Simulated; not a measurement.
# HfTeHSe: the cost of one run

Program: an electronic-structure code. Level of theory: DFT PBE+D3(BJ), scalar-relativistic, plane waves, PAW. These are calculated values, not measurements.

4 further runs of the same task are left out: 4 set aside as unsound or not needed.

### 1 The structure to begin with

The structure is trigonal, space group P3m1 (No. 156). The conventional cell has a = 3.823 Å, b = 3.823 Å, c = 32.000 Å, α = 90.00°, β = 90.00°, γ = 120.00°. Hf (site symmetry 3m) is surrounded by 3 Se at 2.67 Å and 3 Te at 2.89 Å. Se (site symmetry 3m) has 3 Hf at 2.67 Å as nearest neighbours. Around Te (site symmetry 3m) lie 3 Hf at 2.89 Å.

Coordinates:

```cif
data_structure
_symmetry_space_group_name_H-M 'P 1'
_symmetry_Int_Tables_number 1
_cell_length_a 3.8234
_cell_length_b 3.8234
_cell_length_c 32.0000
_cell_angle_alpha 90.000
_cell_angle_beta 90.000
_cell_angle_gamma 120.000
_cell_volume 405.12
loop_
_atom_site_label
_atom_site_type_symbol
_atom_site_fract_x
_atom_site_fract_y
_atom_site_fract_z
_atom_site_occupancy
Hf1 Hf 0.00000 0.00000 0.50392 1
Se1 Se 0.33333 0.66667 0.55059 1
Te1 Te 0.66667 0.33333 0.44549 1
```

This sheet was relaxed beforehand with the same method; its gap on the mesh is none (metal).

### 2 Plan of the scan

Atoms count from 1 in the order of the input.

H is moved over the surface cell at a fixed height above a rigid substrate; the origin of the map has the adsorbate above Se2; the height is held at 3.30 Å.

The axes are (1) position of H4 along the first surface vector, from above Se2: 6 values from 0.000 to 0.833, periodic; (2) position of H4 along the second surface vector, from above Se2: 6 values from 0.000 to 0.833, periodic.

Nothing else is relaxed. Points are written as (first, second).

The two vectors of the plane (Å): (3.823, 0.000, 0.000); (-1.912, 3.311, 0.000).

### 3 The run at (0/6, 0/6) of the map's two axes

A dipole layer in the vacuum cancels the field that periodic copies would set up if the slab's two faces differ.

The input, input.yaml:

```yaml
crystal:
  lattice:
    - [3.8233937405, 0.0, 0.0]
    - [-1.9116968703, 3.3111561079, 0.0]
    - [0.0, 0.0, 20.6633498316]
  atoms:
    - { symbol: Hf, position: [0.0, 0.0, 0.2840738012] }
    - { symbol: Se, position: [0.3333333333, 0.6666666667, 0.3563483119] }
    - { symbol: Te, position: [0.6666666667, 0.3333333333, 0.1935794551] }
    - { symbol: H, position: [0.3333333333, 0.6666666667, 0.5160513624], spin: 1.0 }
basis:
  ecutwfc: 420
kpoints:
  mp_grid: { grid: [9, 9, 1] }
hamiltonian:
  xc: pbe
  dispersion: d3bj
scf:
  occupations: { method: gaussian, width: 0.1 }
output:
  forces: true
  eigenvalues: true
  populations: true
magnetization:
  spin_polarized: true
efield:
  axis: 3
  dipole_correction: true
  ramp_width: 0.04
```

Run with:

```
> dft run input.yaml --threads 1 --pin off --max-ram 3072MiB --backend cpu --events-out ev --progress --plain --runs-dir out
```

**Question.** How long does this run take on 1 thread of Arm Neoverse V1, shared host, and how much memory does it need?

About 40 s, with a peak of 0.57 GiB.
